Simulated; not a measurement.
# ClNO: atomisation energy in Python

How much energy holds ClNO together? The task is an atomisation energy, for ClNO.

All numbers are computed with an electronic-structure code, driven from Python. Level of theory: CCSD(T)/pcseg-2.

## Step 1: Starting point

Bond lengths: O1–N2 1.235 Å, N2–Cl3 1.728 Å. Angles: O1–N2–Cl3 111.0°.

The script holds or builds the structure itself.

## Step 2: The code

tae_clno.py reads:

```python
from collections import Counter

import dft as az

SETTINGS = {
    "basis_set": "pcseg-2",
    "method": "ccsd_t",
}


def energy_of(molecule, charge=0, unpaired=0):
    calc = molecule.calculation().basis(gaussian=SETTINGS["basis_set"]).correlation(SETTINGS["method"])
    if charge:
        calc = calc.charge(charge)
    if unpaired:
        calc = calc.spin("collinear", total=unpaired)
    report = calc.run(threads=1, pin="off").report
    if report["published_state_doubts"]:
        print("  doubts:", report["published_state_doubts"])
    return report["free_energy_ev"]

geometry_ang = [
    ("O", (-1.1148, -0.3273, 0.0)),
    ("N", (-0.2255, 0.5297, 0.0)),
    ("Cl", (1.3403, -0.2024, 0.0)),
]
clno = az.Crystal.molecule()
for symbol, xyz in geometry_ang:
    clno = clno.atom(symbol, xyz)

unpaired = {"O": 2, "N": 3, "Cl": 1}
counts = Counter(site.symbol for site in clno.cartesian_sites)
atom_energy = {s: energy_of(az.Crystal.molecule().atom(s, (0, 0, 0)), 0, unpaired[s]) for s in counts}
whole = energy_of(clno, 0, 0)
for s, e in atom_energy.items():
    print(f"{s:2s} x{counts[s]}  {e:14.5f} eV")
print(f"ClNO: {whole:.5f} eV")
split = sum(counts[s] * e for s, e in atom_energy.items()) - whole
print(f"atomisation energy (no zero-point term): {23.060548 * split:.1f} kcal/mol, {split / sum(counts.values()):.3f} eV an atom")
```

## Step 3: Running it

Launch:

```bash
python tae_clno.py
```

The log of the run:

```text
O  x1     -2039.99952 eV
N  x1     -1483.28370 eV
Cl x1    -12507.81602 eV
ClNO: -16038.45678 eV
atomisation energy (no zero-point term): 169.7 kcal/mol, 2.453 eV an atom
```

Run time: 3.1 s. Hardware: 1 thread of Intel Xeon 6975P-C (Granite Rapids), shared host; peak memory 0.31 GiB.

## Step 4: The runs side by side

From the records of these 4 runs:

| run | system | unpaired or total moment | energy (eV) | <S²> | iterations in all | CPU time (s) |
| --- | --- | --- | --- | --- | --- | --- |
| 1 | O | 2 | -2039.9995 | 2.01 | 73 | 0.22 |
| 2 | N | 3 | -1483.2837 | 3.76 | 14 | 0.15 |
| 3 | Cl | 1 | -12507.8160 | 0.76 | 73 | 0.3 |
| 4 | ClNO | not set | -16038.4568 | 0.00 | 28 | 2.1 |

Totals carry meaning only in balanced differences at one level of theory.

## Step 5: Summary of results

```
                         quantity           value
atomisation energy, no zero point  169.7 kcal/mol
                    runs compared               4
```

What this shows: Zero-point motion and spin-orbit terms of the atoms are left out, and both would lower it. 169.7 kcal/mol from the electronic energies, without the zero-point term. The geometry is a force-field or estimated start, not a minimum of this method, and the basis set is short of its limit. All parts are taken at fixed geometry, without zero-point energy.
